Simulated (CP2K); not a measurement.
# CH4ClGe (SMILES Cl[CH2][GeH2]) at PM3

What is the vertical doublet–quartet gap of CH4ClGe at PM3? 

The calculation is run with CP2K 2026.2.

3 further runs of the same task are left out: 3 set aside as unsound or not needed.

### 1 The structure to begin with

CH4ClGe has 7 atoms, charge 0, and is taken as a doublet. As SMILES, `Cl[CH2][GeH2]`. The shape comes from GFN2-xTB, which is rough for such elements, and wasn't checked as a minimum. This is one conformer, not always the lowest.

Bond lengths: Cl1–C2 1.761 Å, C2–Ge3 2.045 Å, C2–H4 1.086 Å, C2–H5 1.088 Å, Ge3–H6 1.570 Å, Ge3–H7 1.557 Å. Angles: Cl1–C2–Ge3 107.7°, Cl1–C2–H4 108.3°, Cl1–C2–H5 108.2°, Ge3–C2–H4 114.5°, Ge3–C2–H5 108.1°, C2–Ge3–H6 102.8°, C2–Ge3–H7 102.1°, H4–C2–H5 109.9°, H6–Ge3–H7 100.3°.

### 2 A single-point energy at PM3

File job.inp:

```
&GLOBAL
 PROJECT job
 RUN_TYPE ENERGY
 PRINT_LEVEL MEDIUM
&END GLOBAL

&FORCE_EVAL
 METHOD Quickstep
 &DFT
  CHARGE 0
  MULTIPLICITY 2
  SPIN_POLARIZED T
  &QS
   METHOD PM3
   EPS_DEFAULT 1.0E-10
   &SE
    &COULOMB
     CUTOFF [angstrom] 50
     RC_RANGE [angstrom] 0
    &END COULOMB
    &EXCHANGE
     CUTOFF [angstrom] 50
     RC_RANGE [angstrom] 0
    &END EXCHANGE
   &END SE
  &END QS
  &POISSON
   PERIODIC NONE
   POISSON_SOLVER ANALYTIC
  &END POISSON
  ! SCF settings
  &SCF
   SCF_GUESS ATOMIC
   EPS_SCF 1.0E-07
   MAX_SCF 50
   &OT ON
    MINIMIZER DIIS
    PRECONDITIONER FULL_ALL
   &END OT
   &OUTER_SCF
    EPS_SCF 1.0E-07
    MAX_SCF 10
   &END OUTER_SCF
  &END SCF
  &PRINT
   &MOMENTS
    PERIODIC F
    REFERENCE COM
    MAX_MOMENT 1
   &END MOMENTS
   &MO_CUBES
    NLUMO 5
    NHOMO -1
    WRITE_CUBE F
   &END MO_CUBES
   &HIRSHFELD OFF
   &END HIRSHFELD
  &END PRINT
 &END DFT
 &SUBSYS
  &CELL
   ABC [angstrom] 11.4 11 11
   PERIODIC NONE
  &END CELL
  &COORD
   Cl    -0.025320    -1.558680    -1.388890
   C     -0.681900    -0.245740    -0.416950
   Ge     0.882020     0.931220     0.175410
   H     -1.435980     0.269960    -1.003840
   H     -1.136590    -0.676350     0.473230
   H      0.438440     1.406130     1.604330
   H      1.959340    -0.126540     0.556720
  &END COORD
  &TOPOLOGY
   &CENTER_COORDINATES
   &END CENTER_COORDINATES
  &END TOPOLOGY
 &END SUBSYS
&END FORCE_EVAL
```

The run is started by

```sh
$ OMP_NUM_THREADS=1 cp2k.psmp -i job.inp -o job.out
```

The program printed:

```text
CP2K| version string:                                       CP2K version 2026.2
[...]
 GLOBAL| Method name                                                        CP2K
[...]
 GLOBAL| Run type                                                         ENERGY
[...]
                             - Atoms:                                          7
[...]
                             - Spherical basis functions:                     16
[...]
 Number of electrons:                                                         10
[...]
     1 OT DIIS     0.15E+00    0.0     0.20748191       -17.8309220809 -1.78E+01
[...]
    29 OT DIIS     0.15E+00    0.0     0.00000009       -21.4184314357 -1.40E-12
  *** SCF run converged in    29 steps ***
  Core-core repulsion energy [eV]:                            764.56588899515123
  Core Hamiltonian energy [eV]:                              -861.06332911842071
  Two-electron integral energy [eV]:                         -972.65543855594217
  Electronic energy [eV]:                                   -1347.39104839639185
  Total energy [eV]:                                         -582.82515940124063
  Atomic reference energy [eV]:                               584.31987861085429
  Heat of formation [kcal/mol]:                                34.46904655953195
[...]
 SE_DIPOLE| Moment [Debye]          0.42470964      -1.13206588      -0.49965517
 SE_DIPOLE| Derivative [a.u.]       0.00000000       0.00000000       0.00000000
 *** WARNING in qs_scf_post_se.F:140 :: Printing of MO cube files not ***
 *** implemented for Semi-Empirical method.                           ***
 ENERGY| Total FORCE_EVAL ( QS ) energy [hartree]            -21.418431435666033
[...]
```

Wall time 1.1 s (1 thread of Arm Neoverse V2, shared host).

### 3 The quartet

File molecule.inp:

```
&GLOBAL
   PROJECT molecule
   RUN_TYPE ENERGY
   PRINT_LEVEL MEDIUM
&END

&FORCE_EVAL
   METHOD QS
   &DFT
      CHARGE 0
      MULTIPLICITY 4
      LSD T
      # Quickstep
      &QS
         METHOD PM3
         EPS_DEFAULT 1.0E-10
         &SE
            &COULOMB
               CUTOFF [angstrom] 50
               RC_RANGE [angstrom] 0
            &END
            &EXCHANGE
               CUTOFF [angstrom] 50
               RC_RANGE [angstrom] 0
            &END
         &END
      &END
      # cluster boundary conditions
      &POISSON
         PERIODIC NONE
         POISSON_SOLVER ANALYTIC
      &END
      &SCF
         SCF_GUESS ATOMIC
         EPS_SCF 1.0E-07
         MAX_SCF 80
         ADDED_MOS 2
         &DIAGONALIZATION
            ALGORITHM STANDARD
         &END
         &MIXING
            METHOD DIRECT_P_MIXING
            ALPHA 0.4
         &END
      &END
      &PRINT
         &MOMENTS
            PERIODIC F
            REFERENCE COM
            MAX_MOMENT 1
         &END
         &MO ON
            ENERGIES T
            OCCUPATION_NUMBERS T
            NDIGITS 6
            &EACH
               QS_SCF 0
            &END
            ADD_LAST NUMERIC
         &END
         &HIRSHFELD OFF
         &END
      &END
   &END
   # structure
   &SUBSYS
      # vacuum box
      &CELL
         ABC [angstrom] 11.4 11 11
         PERIODIC NONE
      &END
      &COORD
         Cl    -0.025320    -1.558680    -1.388890
         C     -0.681900    -0.245740    -0.416950
         Ge     0.882020     0.931220     0.175410
         H     -1.435980     0.269960    -1.003840
         H     -1.136590    -0.676350     0.473230
         H      0.438440     1.406130     1.604330
         H      1.959340    -0.126540     0.556720
      &END
      &TOPOLOGY
         &CENTER_COORDINATES
         &END
      &END
   &END
&END
```

The run is started by

```sh
$ OMP_NUM_THREADS=1 cp2k.psmp -i molecule.inp -o molecule.out
```

The program printed:

```text
CP2K| version string:                                       CP2K version 2026.2
[...]
 GLOBAL| Method name                                                        CP2K
[...]
 GLOBAL| Run type                                                         ENERGY
[...]
                             - Atoms:                                          7
[...]
                             - Spherical basis functions:                     16
[...]
 Number of electrons:                                                         11
[...]
     1 P_Mix/Diag. 0.40E+00    0.0     0.38605705       -17.9598030751 -1.80E+01
[...]
    57 DIIS/Diag.  0.93E-07    0.0     0.00000010       -21.3140764962 -1.07E-13
  *** SCF run converged in    57 steps ***
  Core-core repulsion energy [eV]:                            764.56588899515123
  Core Hamiltonian energy [eV]:                              -851.39267023938396
  Two-electron integral energy [eV]:                         -986.31747168209222
  Electronic energy [eV]:                                   -1344.55140608043007
  Total energy [eV]:                                         -579.98551708527884
  Atomic reference energy [eV]:                               584.31987861085429
  Heat of formation [kcal/mol]:                                99.95275920051409
[...]
 SE_DIPOLE| Moment [Debye]          1.80430313       1.66953498       1.42513681
 SE_DIPOLE| Derivative [a.u.]       0.00000000       0.00000000       0.00000000
 ENERGY| Total FORCE_EVAL ( QS ) energy [hartree]            -21.314076496169726
[...]
```

Run time: 0.28 s. Hardware: 1 thread of Arm Neoverse V2, shared host.

### 4 What came out

Level: PM3.

```
                                        quantity           value
                           doublet: total energy    -21.41843 Eh
                          doublet: dipole moment          1.31 D
                      doublet: heat of formation   34.5 kcal/mol
                           quartet: total energy    -21.31408 Eh
                          quartet: dipole moment          2.84 D
     quartet: HOMO energy (highest over α and β)        -7.75 eV
      quartet: LUMO energy (lowest over α and β)        -3.35 eV
                      quartet: heat of formation  100.0 kcal/mol
vertical energy of the quartet above the doublet        2.840 eV
```

In words: At this shape the quartet lies 2.84 eV (274 kJ/mol) above the doublet.
